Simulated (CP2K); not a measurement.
**CH5B2Cl (SMILES BCBCl) at GFN2-xTB**

What is the energy change on altering one bond length of CH5B2Cl at GFN2-xTB? 

The calculation is run with CP2K 2026.2.

2 further runs of the same task are left out: 2 set aside as unsound or not needed.

## (1) The system as given

The species is CH5B2Cl (9 atoms), meant as a singlet with charge 0. As SMILES, `BCBCl`. The coordinates come from a GFN2-xTB relaxation. This is one conformer, not always the lowest.

Bond lengths: B1–C2 1.572 Å, C2–B3 1.578 Å, B3–Cl4 1.694 Å, B1–H5 1.169 Å, B1–H6 1.169 Å, C2–H7 1.090 Å, C2–H8 1.089 Å, B3–H9 1.174 Å. Some angles: B1–C2–B3 106.9°, C2–B3–Cl4 120.4°, B1–C2–H7 109.7°, B1–C2–H8 111.3°, B3–C2–H7 108.4°, B3–C2–H8 111.0°, C2–B1–H5 119.8°, C2–B1–H6 120.3°, C2–B3–H9 121.8°, Cl4–B3–H9 117.8°.

## (2) Energy and gradient at GFN2-xTB

File molecule.xyz:

```xyz
9

B     -0.683630     1.136090     0.027900
C      0.207650    -0.009350     0.631530
B      0.572860    -0.980570    -0.557860
Cl    -0.354410    -2.368610    -0.847960
H     -0.179080     2.035470    -0.522760
H     -1.848400     1.076200     0.100780
H      1.131150     0.412530     1.027140
H     -0.316420    -0.541480     1.423550
H      1.470290    -0.760270    -1.282320
```

File calc.inp:

```
&GLOBAL
  PROJECT_NAME calc
  RUN_TYPE ENERGY_FORCE
  PRINT_LEVEL MEDIUM
&END GLOBAL

&FORCE_EVAL
  METHOD QUICKSTEP
  &DFT
    CHARGE 0
    MULTIPLICITY 1
    &QS
      METHOD XTB
      EPS_DEFAULT 1.0E-10
      &XTB
        GFN_TYPE TBLITE
        &TBLITE
          METHOD GFN2
        &END TBLITE
        CHECK_ATOMIC_CHARGES F
      &END XTB
    &END QS
    ! cluster boundary conditions
    &POISSON
      PERIODIC NONE
      POISSON_SOLVER ANALYTIC
    &END POISSON
    &SCF
      SCF_GUESS ATOMIC
      EPS_SCF 1.0E-07
      MAX_SCF 150
      ADDED_MOS 4
      &DIAGONALIZATION
        ALGORITHM STANDARD
      &END DIAGONALIZATION
      &MIXING
        METHOD DIRECT_P_MIXING
        ALPHA 0.4
      &END MIXING
      &SMEAR ON
        METHOD FERMI_DIRAC
        ELECTRONIC_TEMPERATURE [K] 300
      &END SMEAR
    &END SCF
    ! extra output
    &PRINT
      &MOMENTS
        PERIODIC F
        REFERENCE COM
        MAX_MOMENT 1
      &END MOMENTS
      &MO ON
        ENERGIES T
        OCCUPATION_NUMBERS T
        NDIGITS 6
        &EACH
          QS_SCF 0
        &END EACH
        ADD_LAST NUMERIC
      &END MO
      &HIRSHFELD OFF
      &END HIRSHFELD
    &END PRINT
  &END DFT
  &SUBSYS
    &CELL
      ABC [angstrom] 19.3 20.4 18.7
      PERIODIC NONE
    &END CELL
    &TOPOLOGY
      COORD_FILE_NAME molecule.xyz
      COORD_FILE_FORMAT XYZ
      &CENTER_COORDINATES
      &END CENTER_COORDINATES
    &END TOPOLOGY
  &END SUBSYS
  ! extra output
  &PRINT
    &FORCES ON
    &END FORCES
  &END PRINT
&END FORCE_EVAL
```

Launch:

```sh
OMP_NUM_THREADS=1 cp2k.psmp -i calc.inp -o calc.out
```

Log:

```text
CP2K| version string:                                       CP2K version 2026.2
[...]
 GLOBAL| Method name                                                        CP2K
[...]
 GLOBAL| Run type                                                   ENERGY_FORCE
[...]
                             - Atoms:                                          9
[...]
                             - Spherical basis functions:                     26
[...]
 Number of electrons:                                                         22
[...]
  *** SCF run converged in    19 steps ***
[...]
  Fermi energy:                                                -0.30855892082309
[...]
 TB_DIPOLE| Moment [Debye]          0.72984575       1.21737686       0.71801752
 TB_DIPOLE| Derivative [a.u.]       0.00000000       0.00000000       0.00000000
[...]
 ENERGY| Total FORCE_EVAL ( QS ) energy [hartree]            -11.721689079220228
 FORCES| Atomic forces [hartree/bohr]
 FORCES|   Atom     x               y               z               |f|
 FORCES|      1 -2.43249190E-05  6.11785275E-05 -5.21395405E-05   8.39824124E-05
 FORCES|      2  3.12184436E-05 -2.96417346E-05 -6.89266862E-05   8.12656860E-05
 FORCES|      3  7.12662632E-05 -6.90758604E-05 -1.42040422E-05   1.00260209E-04
 FORCES|      4  2.81831168E-05  8.50329615E-05 -1.77384014E-05   9.13211011E-05
 FORCES|      5 -4.37406700E-05 -2.86888440E-05  4.70015162E-05   7.03238118E-05
 FORCES|      6  5.44700913E-05 -3.97240707E-07  1.73397222E-05   5.71648023E-05
 FORCES|      7 -2.59973514E-05  3.10671530E-05 -7.53545077E-06   4.12045300E-05
 FORCES|      8 -1.28018633E-05 -5.68504798E-06  4.07194646E-05   4.30613780E-05
 FORCES|      9 -7.82731112E-05 -4.37899142E-05  5.54834179E-05   1.05463957E-04
 FORCES| Sum    -3.12385751E-17 -3.84891771E-17  2.33645568E-17
 FORCES| Total atomic force                                       5.48011665E-17
[...]
```

It took 0.49 s on 1 thread of Arm Neoverse N1, shared host; peak memory 0.14 GiB.

## (3) The distorted shape, same level

File molecule.xyz:

```xyz
9

B     -0.500227     1.322313    -0.249274
C      0.391053     0.176873     0.354356
B      0.756263    -0.794347    -0.835034
Cl    -0.171007    -2.182387    -1.125134
H      0.004323     2.221693    -0.799934
H     -1.664997     1.262423    -0.176394
H      1.314553     0.598753     0.749966
H     -0.316420    -0.541480     1.423550
H      1.653693    -0.574047    -1.559494
```

File molecule.inp:

```
&GLOBAL
  PROJECT_NAME molecule
  RUN_TYPE ENERGY_FORCE
  PRINT_LEVEL MEDIUM
&END GLOBAL

&FORCE_EVAL
  METHOD QUICKSTEP
  &DFT
    CHARGE 0
    MULTIPLICITY 1
    # Quickstep
    &QS
      METHOD XTB
      EPS_DEFAULT 1.0E-10
      &XTB
        GFN_TYPE TBLITE
        &TBLITE
          METHOD GFN2
        &END TBLITE
        CHECK_ATOMIC_CHARGES F
      &END XTB
    &END QS
    &POISSON
      PERIODIC NONE
      POISSON_SOLVER ANALYTIC
    &END POISSON
    &SCF
      SCF_GUESS ATOMIC
      EPS_SCF 1.0E-07
      MAX_SCF 150
      ADDED_MOS 4
      &DIAGONALIZATION
        ALGORITHM STANDARD
      &END DIAGONALIZATION
      &MIXING
        METHOD DIRECT_P_MIXING
        ALPHA 0.4
      &END MIXING
      &SMEAR ON
        METHOD FERMI_DIRAC
        ELECTRONIC_TEMPERATURE [K] 300
      &END SMEAR
    &END SCF
    &PRINT
      &MOMENTS
        PERIODIC F
        REFERENCE COM
        MAX_MOMENT 1
      &END MOMENTS
      &MO ON
        ENERGIES T
        OCCUPATION_NUMBERS T
        NDIGITS 6
        &EACH
          QS_SCF 0
        &END EACH
        ADD_LAST NUMERIC
      &END MO
      &HIRSHFELD OFF
      &END HIRSHFELD
    &END PRINT
  &END DFT
  &SUBSYS
    &CELL
      ABC [angstrom] 19.3 20.4 19
      PERIODIC NONE
    &END CELL
    &TOPOLOGY
      COORD_FILE_NAME molecule.xyz
      COORD_FILE_FORMAT XYZ
      &CENTER_COORDINATES
      &END CENTER_COORDINATES
    &END TOPOLOGY
  &END SUBSYS
  # extra output
  &PRINT
    &FORCES ON
    &END FORCES
  &END PRINT
&END FORCE_EVAL
```

Launch:

```sh
OMP_NUM_THREADS=1 cp2k.psmp -i molecule.inp -o molecule.out
```

Log:

```text
CP2K| version string:                                       CP2K version 2026.2
[...]
 GLOBAL| Method name                                                        CP2K
[...]
 GLOBAL| Run type                                                   ENERGY_FORCE
[...]
                             - Atoms:                                          9
[...]
                             - Spherical basis functions:                     26
[...]
 Number of electrons:                                                         22
[...]
  *** SCF run converged in    19 steps ***
[...]
  Fermi energy:                                                -0.31306651737498
[...]
 TB_DIPOLE| Moment [Debye]          0.88764222       1.38709330       0.35438603
 TB_DIPOLE| Derivative [a.u.]       0.00000000       0.00000000       0.00000000
[...]
 ENERGY| Total FORCE_EVAL ( QS ) energy [hartree]            -11.680506167778006
 FORCES| Atomic forces [hartree/bohr]
 FORCES|   Atom     x               y               z               |f|
 FORCES|      1 -2.14269759E-03 -5.19670591E-03  5.51793531E-03   7.87683410E-03
 FORCES|      2 -3.11957866E-02 -2.85271079E-02  4.04473351E-02   5.85060672E-02
 FORCES|      3 -4.47885470E-03 -2.85228872E-03  6.24473229E-03   8.19709532E-03
 FORCES|      4  7.43363295E-04  6.23319108E-04 -7.10332497E-04   1.20236765E-03
 FORCES|      5  9.73751177E-04 -7.39199767E-04  2.34453987E-04   1.24481980E-03
 FORCES|      6  1.43699424E-04  6.12355070E-04 -6.73751237E-04   9.21720666E-04
 FORCES|      7 -3.66183841E-03 -3.66760310E-03  5.72376121E-03   7.72151640E-03
 FORCES|      8  3.98232070E-02  3.89699099E-02 -5.74576812E-02   8.00370340E-02
 FORCES|      9 -2.04843596E-04  7.77321359E-04  6.73547015E-04   1.04873971E-03
 FORCES| Sum     5.96853296E-17 -1.55908272E-16 -1.18394877E-16
 FORCES| Total atomic force                                       2.04663321E-16
[...]
```

Wall time 0.49 s (1 thread of Arm Neoverse N1, shared host); peak memory 0.14 GiB.

## (4) What came out

Level: GFN2-xTB.

```
                                                         quantity         value
                                        first shape: total energy  -11.72169 Eh
           first shape: dipole moment (from atomic charges alone)        1.59 D
                                         first shape: HOMO energy     -11.05 eV
                                         first shape: LUMO energy      -7.50 eV
                                       first shape: HOMO–LUMO gap       3.55 eV
                            first shape: largest force on an atom    0.005 eV/Å
                                    distorted shape: total energy  -11.68051 Eh
       distorted shape: dipole moment (from atomic charges alone)        1.68 D
                                     distorted shape: HOMO energy     -11.08 eV
                                     distorted shape: LUMO energy      -7.62 eV
                                   distorted shape: HOMO–LUMO gap       3.46 eV
                        distorted shape: largest force on an atom    4.116 eV/Å
energy change with the C2–H8 bond stretched from 1.089 to 1.470 Å      1.121 eV
```

With the C2–H8 bond stretched from 1.089 to 1.470 Å the energy rises by 1.12 eV (26 kcal/mol). The dipole (first shape) comes from point charges on the atoms alone, without atomic dipoles, so it is partial. The dipole (distorted shape) comes from point charges on the atoms alone, without atomic dipoles, so it is partial.
